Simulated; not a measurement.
# TaF5 (tantalum pentafluoride): SVWN5/def2-SVP (core potential)

Aim: the energy change on altering one bond length of TaF5 (tantalum pentafluoride) at SVWN5/def2-SVP (core potential), from 2 runs. 

Program for the calculation: unnamed code.

2 further runs of the same task are left out: 2 that didn't finish.

## (1) The structure to begin with

TaF5: 6 atoms, total charge 0, spin state singlet. As SMILES, `F[Ta](F)(F)(F)F`. Geometry: relaxed at PBE0-D4/def2-TZVP.

Bond lengths: F1–Ta2 1.876 Å, Ta2–F3 1.846 Å, Ta2–F4 1.846 Å, Ta2–F5 1.876 Å, Ta2–F6 1.846 Å. Angles: F1–Ta2–F3 90.0°, F1–Ta2–F4 90.0°, F1–Ta2–F5 180.0°, F1–Ta2–F6 90.0°, F3–Ta2–F4 120.0°, F3–Ta2–F5 90.0°, F3–Ta2–F6 120.0°, F4–Ta2–F5 90.0°, F4–Ta2–F6 120.0°, F5–Ta2–F6 90.0°.

## (2) A single-point energy at SVWN5/def2-SVP (core potential)

Input file job.yaml:

```yaml
crystal:
  periodic: [false, false, false]
  atoms:
    - symbol: F
      position_ang: [-1.030170, -1.289830, 0.890600]
    - symbol: Ta
      position_ang: [0.000080, -0.000050, 0.000020]
    - symbol: F
      position_ang: [1.542230, -0.861760, 0.535750]
    - symbol: F
      position_ang: [-0.806180, -0.458120, -1.596180]
    - symbol: F
      position_ang: [1.030090, 1.290020, -0.890420]
    - symbol: F
      position_ang: [-0.736030, 1.319740, 1.060250]
basis:
  gaussian: {orbitals: def2-SVP}
hamiltonian: {xc: {name: SVWN5}}
accuracy: high
output: {orbitals: {seedname: orbitals}}
```

Launch:

```
$ dft run job.yaml --threads 1 --pin off --max-ram 3480MiB --events-out events.jsonl --progress --plain --runs-dir runs
```

Output:

```text
Warning: RAYON_NUM_THREADS=1 ignored (pool sized by the plan → 1); use --threads N
Functional definition: SVWN5
  name "SVWN5"
  exchange = slater_x
  correlation = vwn5_c
2159 factors; integrals over basis functions are off by at most 1.5e-8 eV
mean field evaluation 1: about -15038.7736 eV, gradient 7.0e1 eV
mean field evaluation 2: about -14953.9520 eV, gradient 2.4e2 eV
mean field evaluation 4: about -15046.3807 eV, gradient 1.5e1 eV
mean field evaluation 8: about -15046.7339 eV, gradient 6.1e-1 eV
mean field evaluation 16: about -15046.7346 eV, gradient 5.0e-5 eV
mean field -15046.73459456 eV, -552.9572973071 hartree, gradient 1.2e-8 eV, S^2 0.000000; 0 other end points of the search recorded, 0 dependent functions left out
reference -15046.73459936 eV, -552.9572974833 hartree; 29, 29 occupied and 73, 73 virtual orbitals, 2159 factors
Total energy: -15046.73459936 eV, -552.9572974833 hartree
```

It took 3.3 s on 1 thread of Intel Xeon 6975P-C (Granite Rapids), shared host; peak memory 0.3 GiB.

## (3) The distorted shape, same level

Input file in.yaml:

```yaml
crystal:
  periodic: [false, false, false]
  atoms:
    - symbol: F
      position_ang: [-0.385167, -0.923377, 2.167551]
    - symbol: Ta
      position_ang: [0.645083, 0.366403, 1.276971]
    - symbol: F
      position_ang: [2.187233, -0.495307, 1.812701]
    - symbol: F
      position_ang: [-0.806180, -0.458120, -1.596180]
    - symbol: F
      position_ang: [1.675093, 1.656473, 0.386531]
    - symbol: F
      position_ang: [-0.091027, 1.686193, 2.337201]
basis:
  gaussian:
    orbitals: def2-SVP
accuracy: high
hamiltonian:
  xc: {name: SVWN5}
output: {orbitals: {seedname: orbitals}}
```

Launch:

```
$ dft run in.yaml --threads 1 --pin off --max-ram 3480MiB --events-out events.jsonl --progress --plain --runs-dir runs
```

Output:

```text
Warning: RAYON_NUM_THREADS=1 ignored (pool sized by the plan → 1); use --threads N
[... 4 set-up lines as earlier in the session ...]
2092 factors; integrals over basis functions are off by at most 6.3e-9 eV
mean field evaluation 1: about -15026.5975 eV, gradient 8.3e1 eV
mean field evaluation 2: about -14553.4940 eV, gradient 3.0e2 eV
mean field evaluation 4: about -15038.2355 eV, gradient 4.0e1 eV
mean field evaluation 8: about -14980.0383 eV, gradient 1.4e2 eV
mean field evaluation 16: about -15040.9190 eV, gradient 2.6e-2 eV
mean field evaluation 32: about -15040.9184 eV, gradient 3.0e-1 eV
mean field evaluation 64: about -15011.7066 eV, gradient 6.9e1 eV
mean field evaluation 96: about -15029.7178 eV, gradient 1.0e1 eV
mean field evaluation 128: about -15040.1509 eV, gradient 1.7e1 eV
mean field -15040.91896068 eV, -552.7435767040 hartree, gradient 6.7e-8 eV, S^2 0.000000; 8 other end points of the search recorded, 0 dependent functions left out
reference -15040.91896583 eV, -552.7435768933 hartree; 29, 29 occupied and 73, 73 virtual orbitals, 2092 factors
Total energy: -15040.91896583 eV, -552.7435768933 hartree
```

Run time: 10 s. Hardware: 1 thread of Intel Xeon 6975P-C (Granite Rapids), shared host; peak memory 0.29 GiB.

## (4) Outcome

At SVWN5/def2-SVP (core potential):

| quantity | value |
| --- | --- |
| first shape: total energy | -552.95730 Eh |
| first shape: HOMO energy | -10.29 eV |
| first shape: LUMO energy | -3.47 eV |
| first shape: HOMO–LUMO gap | 6.81 eV |
| distorted shape: total energy | -552.74358 Eh |
| distorted shape: HOMO energy | -6.28 eV |
| distorted shape: LUMO energy | -5.96 eV |
| distorted shape: HOMO–LUMO gap | 0.32 eV |
| energy change with the Ta2–F4 bond stretched from 1.846 to 3.323 Å | 5.816 eV |

One bond (distorted shape) is far stretched, which a spin-restricted single reference describes badly; a broken-symmetry solution may lie lower. With the Ta2–F4 bond stretched from 1.846 to 3.323 Å the energy rises by 5.82 eV (561 kJ/mol). The first shape isn't relaxed at this level, so the change isn't measured from a minimum. A restricted reference can't describe the breaking bond well at this length.
